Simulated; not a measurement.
**KI3: a trial structure relaxed**

Aim: relax KI3 from this start, Ni3Sn (D0_19) type (P6_3/mmc, No. 194), and see where it ends.

Computed with an electronic-structure code (DFT PBE, scalar-relativistic, plane waves, PAW, unless a step's input says otherwise).

### Step 1. Starting point

It takes space group P6_3/mmc (No. 194, hexagonal). The conventional cell has a = 7.825 Å, b = 7.825 Å, c = 6.280 Å, α = 90.00°, β = 90.00°, γ = 120.00°. K (site symmetry -6m2) has 12 I at 3.87 to 3.91 Å as nearest neighbours. Around I (site symmetry mm2) lie 4 K at 3.87 to 3.91 Å and 8 I at 3.87 to 3.92 Å.

As a file:

```
K I
1.0
     7.82463    0.00000    0.00000
    -3.91232    6.77633    0.00000
     0.00000    0.00000    6.28047
K I
2 6
Cartesian
  0.0000 4.5176 1.5701
  3.9123 2.2588 4.7104
  3.9123 4.5130 1.5701
  -1.9522 5.6447 4.7104
  1.9601 1.1316 1.5701
  0.0000 2.2633 4.7104
  5.8646 1.1316 1.5701
  1.9522 5.6447 4.7104
```

### Step 2. A first look at the start

File input.yaml:

```yaml
crystal:
  lattice:
    - [7.8246324458, 0.0, 0.0]
    - [-3.9123162229, 6.7763304734, 0.0]
    - [0.0, 0.0, 6.2804748184]
  atoms:
    - { symbol: K, position: [0.3333333333, 0.6666666667, 0.25] }
    - { symbol: K, position: [0.6666666667, 0.3333333333, 0.75] }
    - { symbol: I, position: [0.833, 0.666, 0.25] }
    - { symbol: I, position: [0.167, 0.833, 0.75] }
    - { symbol: I, position: [0.334, 0.167, 0.25] }
    - { symbol: I, position: [0.167, 0.334, 0.75] }
    - { symbol: I, position: [0.833, 0.167, 0.25] }
    - { symbol: I, position: [0.666, 0.833, 0.75] }
basis:
  ecutwfc: 420
kpoints:
  mp_grid: { grid: [3, 3, 4] }
hamiltonian:
  xc: pbe
scf:
  occupations: { method: gaussian, width: 0.1 }
  lower_state_search: "off"
output:
  forces: true
  stress: true
  eigenvalues: true
```

Command:

```bash
$ dft run input.yaml --threads 1 --pin off --max-ram 2560MiB --backend cpu --events-out ev --progress --plain --runs-dir out
```

What it wrote (excerpt; [...] marks lines left out):

```text
Warning: RAYON_NUM_THREADS=1 ignored (pool sized by the plan → 1); use --threads N
[...]
Pseudopotentials: kind: paw
Pseudopotential: K, paw, valence charge 9, recommended cutoff 420 eV (normal), K.paw
Pseudopotential: I, paw, valence charge 17, recommended cutoff 420 eV (normal), I.paw
Functional definition: PBE
[...]
Crystal: 8 atoms, lattice volume = 333.005 Å³
Basis set: ecut = 420 eV, 6495 PW (Γ), exchange–correlation on 108×108×90 points (8 copies of the dense FFT grid, shifted against one another)
Bands: 72, of which v1, the nominal top of the filled ones, is band 60 counted from 1 (59 counted from 0)
Symmetry: 24 space group operations
Space group: P63/mmc (ITA 194), of the structure as read, at distance tolerance 6.9e-5 Å
[...]
Entropy (-TS):   -0.072474 eV (-9.059 meV/atom)
Fermi energy:    4.249283 eV
[...]
--- Forces (eV/Å), atoms counted from 1 ---
  atom   1  K      0.00000000     0.00000000     0.00000000
  atom   2  K     -0.00000000    -0.00000000     0.00000000
  atom   3  I      0.00000000    -0.14974253     0.00000000
  atom   4  I      0.12968083    -0.07487126     0.00000000
  atom   5  I      0.12968083     0.07487126     0.00000000
  atom   6  I     -0.00000000     0.14974253     0.00000000
  atom   7  I     -0.12968083     0.07487126     0.00000000
  atom   8  I     -0.12968083    -0.07487126     0.00000000
[...]
--- Stress (GPa, compression-positive) ---
       -1.349845       0.000000       0.000000
        0.000000      -1.349845       0.000000
        0.000000       0.000000       0.731683
  P = ⅓ Tr σ = -0.6560 GPa (-6.560 kbar)
--- Band table (eV; the first three rows and the last of 9) ---
[...]
```

Run time: 10 s. Hardware: 1 thread of Arm Neoverse V2, shared host; peak memory 0.57 GiB.

The probe gives pressure -0.7 GPa, largest force 0.15 eV/Å, gap on this mesh none (metal). The gap decides the next run's mesh: 6×6×6 points.

(Continued in part 2 of 3.)
